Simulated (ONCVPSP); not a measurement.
# An ONCV potential for Hg, from input to tests

Do these settings give a usable potential? It is generated, then checked for transferability, scattering, ghosts and hardness.

The numbers are computed with ONCVPSP 4.0.1 (PBE, scalar-relativistic, spin-unpolarised reference atom).

## Step 1: The design

The settings as typed:

| Quantity | Value |
| --- | --- |
| element | mercury (Hg, Z = 80) |
| type | optimised norm-conserving Vanderbilt (ONCV) |
| frozen core | [Kr] 4d10 4f14 |
| valence charge | 20 |
| reference configuration | 5s2 5p6 5d10 6s1.5 6p0.5 |
| partial waves | 5s+6s: rc 1.40 bohr, ncon 3, nbas 8, qcut 10 1/bohr, 2 projectors; 5p+6p: rc 1.85 bohr, ncon 4, nbas 8, qcut 6.2 1/bohr, 2 projectors; 5d: rc 1.50 bohr, ncon 5, nbas 9, qcut 5.6 1/bohr, 2 projectors, debl 2.8 Ha |
| local potential | polynomial inside 1.05 bohr (lpopt 4, dvloc0 0 Ha) |
| core correction | not asked for |

The nodes and maxima of the atom's own shells, from an earlier all-electron run, set the scale for the radii.

All-electron outer shells of the reference configuration (PBE, scalar-relativistic, ld1.x):

| shell | level (eV) | outermost node (bohr) | outermost maximum (bohr) |
| --- | --- | --- | --- |
| 4d | -349.93 | 0.20 | 0.40 |
| 5s | -119.38 | 0.47 | 0.82 |
| 4f | -97.08 | – | 0.37 |
| 5p | -67.73 | 0.51 | 0.93 |
| 5d | -11.02 | 0.55 | 1.17 |
| 6s | -7.67 | 1.08 | 2.18 |
| 6p | -1.62 | 1.27 | 3.22 |

## Step 2: Generation

Hg.dat reads:

```
# ATOM AND REFERENCE CONFIGURATION
# atsym  z   nc   nv     iexc    psfile
  Hg 80.00   10    5        4      upf
#
#   n    l    f
    1    0    2.00
    2    0    2.00
    2    1    6.00
    3    0    2.00
    3    1    6.00
    3    2   10.00
    4    0    2.00
    4    1    6.00
    4    2   10.00
    4    3   14.00
    5    0    2.00
    5    1    6.00
    5    2   10.00
    6    0    1.50
    6    1    0.50
#
# PSEUDOPOTENTIAL AND OPTIMIZATION
# lmax
    2
#
#   l,   rc,      ep,       ncon, nbas, qcut
    0    1.40    0.00    3    8   10.00
    1    1.85    0.00    4    8    6.20
    2    1.50    0.00    5    9    5.60
#
# LOCAL POTENTIAL
# lloc, lpopt,  rc(5),   dvloc0
    4    4    1.05    0.00
#
# VANDERBILT-KLEINMAN-BYLANDER PROJECTORs
# l, nproj, debl
    0    2    0.70
    1    2    3.40
    2    2    2.80
#
# MODEL CORE CHARGE
# icmod, fcfact, rcfact
    0    0.00    0.00
#
# LOG DERIVATIVE ANALYSIS
# epsh1, epsh2, depsh
   -6.00    5.00    0.04
#
# OUTPUT GRID
# rlmax, drl
    6.00    0.01
#
# TEST CONFIGURATIONS
# ncnf
    4
# nvcnf
#   n    l    f
    5
    5    0    2.00
    5    1    6.00
    5    2   10.00
    6    0    2.00
    6    1    0.00
#
    5
    5    0    2.00
    5    1    6.00
    5    2   10.00
    6    0    1.00
    6    1    0.00
#
    5
    5    0    2.00
    5    1    6.00
    5    2   10.00
    6    0    0.00
    6    1    0.00
#
    5
    5    0    2.00
    5    1    6.00
    5    2   10.00
    6    0    0.00
    6    1    1.00
#
```

Launch:

```bash
$ oncvpsp.x < Hg.dat > Hg.out
```

Output in Hg.out (without the consistency checks and plot data):

```text
ONCVPSP  (Optimized Norm-Conservinng Vanderbilt PSeudopotential)
scalar-relativistic version 4.0.1

#   n    l    f        energy (Ha)
    1    0    2.00    -3.0571540E+03
    2    0    2.00    -5.4185114E+02
    2    1    6.00    -4.6716470E+02
    3    0    2.00    -1.2861588E+02
    3    1    6.00    -1.0704255E+02
    3    2   10.00    -8.4372716E+01
    4    0    2.00    -2.8313342E+01
    4    1    6.00    -2.1242229E+01
    4    2   10.00    -1.2859786E+01
    4    3   14.00    -3.5674915E+00
    5    0    2.00    -4.3872753E+00
    5    1    6.00    -2.4889011E+00
    5    2   10.00    -4.0499697E-01
    6    0    1.50    -2.8189255E-01
    6    1    0.50    -5.9675829E-02

Reference configufation results
  iterations    27
  all-electron total energy (Ha)   -1.96226031D+04

Begin loop to  construct optimized pseudo wave functions
and semi-local pseudopoentials for all angular momenta

Calculating optimized projector #   1

 for l=   0

    Fraction of norm inside rc  0.943237
    Optimizing pswf for qcut=   9.99 a_B^-1,  ecut=  49.87 Ha
    Residual kinetic energy error=  3.00D-07 Ha

    Energy error per electron        Cutoff
         Ha          eV             Ha
         0.01000     0.27211       27.32
         0.00100     0.02721       34.02
         0.00010     0.00272       39.41
         0.00001     0.00027       43.63

Calculating optimized projector #   2

 for l=   0

    Fraction of norm inside rc  0.059013
    Optimizing pswf for qcut=   9.99 a_B^-1,  ecut=  49.87 Ha
    Residual kinetic energy error=  1.56D-07 Ha

    Energy error per electron        Cutoff
         Ha          eV             Ha
         0.01000     0.27211       22.85
         0.00100     0.02721       31.14
         0.00010     0.00272       37.61
         0.00001     0.00027       42.61

Calculating optimized projector #   1

 for l=   1

    Fraction of norm inside rc  0.973548
    Optimizing pswf for qcut=   6.20 a_B^-1,  ecut=  19.24 Ha
    Residual kinetic energy error=  3.93D-05 Ha

    Energy error per electron        Cutoff
         Ha          eV             Ha
         0.01000     0.27211       12.81
         0.00100     0.02721       15.73
         0.00010     0.00272       18.36
         0.00001     0.00027       34.33

Calculating optimized projector #   2

 for l=   1

    Fraction of norm inside rc  0.035945
    Optimizing pswf for qcut=   6.20 a_B^-1,  ecut=  19.24 Ha
    Residual kinetic energy error=  2.97D-06 Ha

    Energy error per electron        Cutoff
         Ha          eV             Ha
         0.01000     0.27211        8.57
         0.00100     0.02721       12.45
         0.00010     0.00272       15.42
         0.00001     0.00027       17.86

   Wellstate for l =  2  n =  7
     eigenvalue =   2.3950
     asymptotic potential =   2.8950
     half-point radius =  3.5239

Calculating optimized projector #   1

 for l=   2

    Fraction of norm inside rc  0.586084
    Optimizing pswf for qcut=   5.61 a_B^-1,  ecut=  15.74 Ha
    Residual kinetic energy error=  1.42D-02 Ha

    Energy error per electron        Cutoff
         Ha          eV             Ha
         0.01000     0.27211       16.55
         0.00100     0.02721       37.21
         0.00010     0.00272      111.89
         0.00001     0.00027      130.49

Calculating optimized projector #   2

 for l=   2

    Fraction of norm inside rc  0.075403
    Optimizing pswf for qcut=   5.61 a_B^-1,  ecut=  15.74 Ha
    Residual kinetic energy error=  1.26D-02 Ha

    Energy error per electron        Cutoff
         Ha          eV             Ha
         0.01000     0.27211       16.17
         0.00100     0.02721       21.14
         0.00010     0.00272       44.02
         0.00001     0.00027      136.79

Construct Vanderbilt / Kleinmman-Bylander projectors

B matrix Hermiticity error, ll=   0
   1   2    8.0680E-04

  Orthonormal projector coefficients  1.5163E+01  1.8699E+00

B matrix Hermiticity error, ll=   1
   1   2    2.2393E-04

  Orthonormal projector coefficients  6.9360E+00  1.2583E+00

B matrix Hermiticity error, ll=   2
   1   2   -3.8199E-04

  Orthonormal projector coefficients  6.0163E+00  2.0326E+00

Pseudoatom total energy -154.544034

Diagnostic tests using Vanderbilt-Kleinman-Bylander pseudopotentials
  1 or more projectors used as specified by nproj input data

   l    rcore       rmatch      e in        delta e   norm test  slope test

   0   1.4051423   1.4478054  -4.3872753   0.0000118   1.0003087   1.0002970
   0   1.4051423   1.4478054  -0.2818926   0.0000124   1.0000783   1.0000563

   1   1.8502372   1.9064144  -2.4889011   0.0000036   1.0002305   1.0002207
   1   1.8502372   1.9064144  -0.0596758   0.0000022   1.0000388   1.0000302

   2   1.5007145   1.5462795  -0.4049970   0.0000020   1.0001220   1.0001465
   2   1.5007145   1.5462795   2.3950030   0.0000402   1.0004743   1.0004743

 Testing for bound ghosts
   n   l    E NL Schr. Eq   E Basis Diag.   E Cutoff

   1   0       -4.387263       -4.387266    134.00
   2   0       -0.281880       -0.206426    134.00

   2   1       -2.488897       -2.488896     89.22
   3   1       -0.059674        0.014198     89.22

   3   2       -0.404995       -0.401719    196.70

 Testing for highly-localized positive-energy ghosts
       l    <radius>/rc     E Basis Diag.   E Cutoff

       0        0.649377       11.776723    134.00  WARNING - GHOST(+)

Test configuration 0

   n   l     f        eae           eps        diff
   1   0  2.0000-3057.15395202
   2   0  2.0000 -541.85113567
   2   1  6.0000 -467.16470217
   3   0  2.0000 -128.61588216
   3   1  6.0000 -107.04255179
   3   2 10.0000  -84.37271608
   4   0  2.0000  -28.31334250
   4   1  6.0000  -21.24222937
   4   2 10.0000  -12.85978596
   4   3 14.0000   -3.56749155
   5   0  2.0000   -4.38727527   -4.38726347    1.18D-05
   5   1  6.0000   -2.48890106   -2.48889748    3.57D-06
   5   2 10.0000   -0.40499697   -0.40499492    2.05D-06
   6   0  1.5000   -0.28189255   -0.28188018    1.24D-05
   6   1  0.5000   -0.05967583   -0.05967367    2.16D-06

    Total energies and differences
      AE_ref= -1.96226031D+04  AE_tst= -1.96226031D+04  dif=  0.00D+00
      PS_ref= -1.54544034D+02  PS_tst= -1.54544034D+02  dif= -5.68D-13
      PSP excitation error=  5.68D-13

Test configuration 1

   n   l     f        eae           eps        diff
   1   0  2.0000-3057.10986604
   2   0  2.0000 -541.80785834
   2   1  6.0000 -467.12143130
   3   0  2.0000 -128.57233851
   3   1  6.0000 -106.99900870
   3   2 10.0000  -84.32924789
   4   0  2.0000  -28.26962435
   4   1  6.0000  -21.19851959
   4   2 10.0000  -12.81610892
   4   3 14.0000   -3.52379465
   5   0  2.0000   -4.34312593   -4.34299170    1.34D-04
   5   1  6.0000   -2.44441305   -2.44439264    2.04D-05
   5   2 10.0000   -0.36236400   -0.36238055   -1.65D-05
   6   0  2.0000   -0.25051602   -0.25049593    2.01D-05

    Total energies and differences
      AE_ref= -1.96226031D+04  AE_tst= -1.96227115D+04  dif= -1.08D-01
      PS_ref= -1.54544034D+02  PS_tst= -1.54652407D+02  dif= -1.08D-01
      PSP excitation error=  2.80D-05

Test configuration 2

   n   l     f        eae           eps        diff
   1   0  2.0000-3057.44386625
   2   0  2.0000 -542.13923203
   2   1  6.0000 -467.45285296
   3   0  2.0000 -128.90426274
   3   1  6.0000 -107.33094002
   3   2 10.0000  -84.66095667
   4   0  2.0000  -28.60197174
   4   1  6.0000  -21.53085126
   4   2 10.0000  -13.14835009
   4   3 14.0000   -3.85607981
   5   0  2.0000   -4.67663312   -4.67703387   -4.01D-04
   5   1  6.0000   -2.77914496   -2.77932342   -1.78D-04
   5   2 10.0000   -0.69244221   -0.69240892    3.33D-05
   6   0  1.0000   -0.54069072   -0.54069539   -4.67D-06

    Total energies and differences
      AE_ref= -1.96226031D+04  AE_tst= -1.96223187D+04  dif=  2.84D-01
      PS_ref= -1.54544034D+02  PS_tst= -1.54259495D+02  dif=  2.85D-01
      PSP excitation error= -1.08D-04

Test configuration 3

psatom: WARNING lschvkbb convergence error n,l,iter=   3   1   5
ea(ii),et,emin,emax -7.044940E-02 -7.749434E-02 -7.749434E-02 -7.749434E-02
run_config: WARNING for fully non-local PS atom, stg. 1
 WARNING no output for configuration 4

Test configuration 4

   n   l     f        eae           eps        diff
   1   0  2.0000-3057.51345050
   2   0  2.0000 -542.20733187
   2   1  6.0000 -467.52090345
   3   0  2.0000 -128.97292510
   3   1  6.0000 -107.39959551
   3   2 10.0000  -84.72947932
   4   0  2.0000  -28.67095364
   4   1  6.0000  -21.59980228
   4   2 10.0000  -13.21722279
   4   3 14.0000   -3.92496665
   5   0  2.0000   -4.74606864   -4.74661464   -5.46D-04
   5   1  6.0000   -2.84877799   -2.84891954   -1.42D-04
   5   2 10.0000   -0.75734328   -0.75726636    7.69D-05
   6   1  1.0000   -0.30796428   -0.30797248   -8.21D-06

    Total energies and differences
      AE_ref= -1.96226031D+04  AE_tst= -1.96220464D+04  dif=  5.57D-01
      PS_ref= -1.54544034D+02  PS_tst= -1.53987086D+02  dif=  5.57D-01
      PSP excitation error= -1.78D-04
```

Run time: 3.4 s. Hardware: 1 thread of Intel Xeon 6975P-C, shared host.

All-electron and pseudo partial waves u(r) = r·R(r), from the program's wave files:

| r (bohr) | 5s AE | 5s PS |
| --- | --- | --- |
| 0.093 | 0.2119 | 0.0585 |
| 0.185 | 0.1797 | 0.1460 |
| 0.278 | -0.6165 | 0.2828 |
| 0.370 | -0.5955 | 0.4653 |
| 0.463 | -0.0424 | 0.6784 |
| 0.555 | 0.5539 | 0.8857 |
| 0.648 | 0.9861 | 1.0581 |
| 0.740 | 1.2088 | 1.1658 |
| 0.833 | 1.2673 | 1.1998 |
| 0.925 | 1.2149 | 1.1631 |
| 1.018 | 1.0991 | 1.0708 |
| 1.110 | 0.9576 | 0.9460 |
| 1.203 | 0.8100 | 0.8068 |
| 1.295 | 0.6726 | 0.6720 |
| 1.388 | 0.5488 | 0.5486 |
| 1.480 | 0.4435 | 0.4433 |
| 1.573 | 0.3542 | 0.3541 |
| 1.665 | 0.2816 | 0.2815 |
| 1.758 | 0.2219 | 0.2219 |
| 1.850 | 0.1745 | 0.1745 |
| 1.943 | 0.1364 | 0.1363 |
| 2.035 | 0.1065 | 0.1064 |
| 2.128 | 0.0827 | 0.0827 |
| 2.220 | 0.0643 | 0.0642 |
| 2.313 | 0.0497 | 0.0497 |
| 2.405 | 0.0385 | 0.0384 |

## Step 3: The configuration tests of the same run

1 test gave no usable energy difference (5s2 5p6 5d10 6s0 6p0).

The tests as a table, with energies relative to 5s2 5p6 5d10 6s1.5 6p0.5.

| valence configuration | charge | ΔE all-electron (eV) | error AE − PS (meV) |
| --- | --- | --- | --- |
| 5s2 5p6 5d10 6s2 6p0 | 0 | -2.948 | +0.8 |
| 5s2 5p6 5d10 6s1 6p0 | +1 | 7.740 | -2.9 |
| 5s2 5p6 5d10 6s0 6p1 | +1 | 15.150 | -4.8 |

## Step 4: Does it scatter like the atom?

Taken from the files of the generation run. The phase is arctan(r·R′/R) of the radial function R, unwrapped, with energies in Ha. A pole is an energy at which the radial function vanishes at the test radius. The pseudo phase is shifted by a multiple of π to meet the all-electron one at the reference energy. Levels narrower than the energy grid can be missing from the poles. The last column is the largest difference on the grid between −0.5 and +0.5 Ha.

| channel | radius (bohr) | reference (Ha) | poles AE | poles PS | window around the reference with phases within 0.05 rad (Ha) | largest difference near zero (rad) |
| --- | --- | --- | --- | --- | --- | --- |
| s | 1.42 | -0.28 | -3.67 | -3.67 | the whole range | 0.000 |
| p | 1.87 | -0.06 | -2.28, 4.92 | -2.28, 4.78 | the whole range | 0.000 |
| d | 1.52 | -0.40 | 1.50 | 1.50 | the whole range | 0.000 |

Phases (rad) along the scan:

| E (Ha) | p AE | p PS | s AE | s PS |
| --- | --- | --- | --- | --- |
| -5.96 | 1.364 | 1.364 | 0.916 | 0.916 |
| -5.40 | 1.346 | 1.346 | 0.340 | 0.339 |
| -4.84 | 1.322 | 1.322 | -0.915 | -0.915 |
| -4.28 | 1.287 | 1.287 | -1.394 | -1.394 |
| -3.72 | 1.223 | 1.223 | -1.561 | -1.561 |
| -3.16 | 1.032 | 1.032 | -1.652 | -1.652 |
| -2.60 | -1.083 | -1.083 | -1.716 | -1.716 |
| -2.04 | -1.681 | -1.681 | -1.772 | -1.772 |
| -1.48 | -1.813 | -1.813 | -1.829 | -1.829 |
| -0.92 | -1.925 | -1.925 | -1.894 | -1.894 |
| -0.36 | -2.085 | -2.085 | -1.976 | -1.976 |
| 0.20 | -2.410 | -2.410 | -2.093 | -2.093 |
| 0.76 | -3.166 | -3.167 | -2.277 | -2.277 |
| 1.32 | -3.964 | -3.966 | -2.592 | -2.593 |
| 1.88 | -4.312 | -4.314 | -3.102 | -3.105 |
| 2.44 | -4.470 | -4.473 | -3.654 | -3.658 |
| 3.00 | -4.560 | -4.563 | -4.021 | -4.025 |
| 3.56 | -4.619 | -4.623 | -4.231 | -4.235 |
| 4.12 | -4.663 | -4.668 | -4.359 | -4.362 |
| 4.68 | -4.698 | -4.706 | -4.442 | -4.446 |

## Step 5: Convergence and ghost test

From the same output: the cutoffs (Ha) at which the residual kinetic energy of the hardest occupied pseudo-wave falls to 1 and 0.1 mHa per electron are 37 Ha and 112 Ha.

The program's own ghost test: no bound ghost flagged; GHOST(+) flagged for s at 320.5 eV.

Cutoff (Ha) at which the first wave of each channel reaches a given error (Ha per electron):

| error | s | p | d |
| --- | --- | --- | --- |
| 1.0e-02 | 27.3 | 12.8 | 16.5 |
| 3.2e-03 | 30.8 | 14.4 | 20.4 |
| 1.0e-03 | 34.0 | 15.7 | 37.2 |
| 3.2e-04 | 36.9 | 17.0 | 89.1 |
| 1.0e-04 | 39.4 | 18.4 | 111.9 |
| 3.2e-05 | 41.7 | 20.5 | 122.5 |
| 1.0e-05 | 43.6 | 34.3 | 130.5 |

## Step 6: Summary of results

| quantity | value |
| --- | --- |
| cutoffs for 1 and 0.1 mHa per electron, occupied waves | 37 Ha and 112 Ha |
| bound ghosts | none found |
| GHOST(+) flags | s at 320 eV |
| largest test error (AE − PS) | -4.8 meV, for 5s2 5p6 5d10 6s0 6p1 (1 test unsolved) |
| largest phase difference near zero energy, channels read | 0.000 rad |

What this shows: By total energies transferability is very good where solved: the largest error is 4.8 meV on 15.2 eV, for 5s2 5p6 5d10 6s0 6p1. Of the tests 1 gave no usable energy difference, which is a warning in itself. The potential is hard: the looser tolerance needs 37 Ha. The tighter tolerance needs 112 Ha, and converged work needs a cutoff nearer that. It is free of bound ghosts as far as tested. Near zero energy the phases of the channels with partial waves agree within 0.001 rad. The program also flags highly localised states, GHOST(+) (s). These are tests on the free atom; a crystal test is still owed.
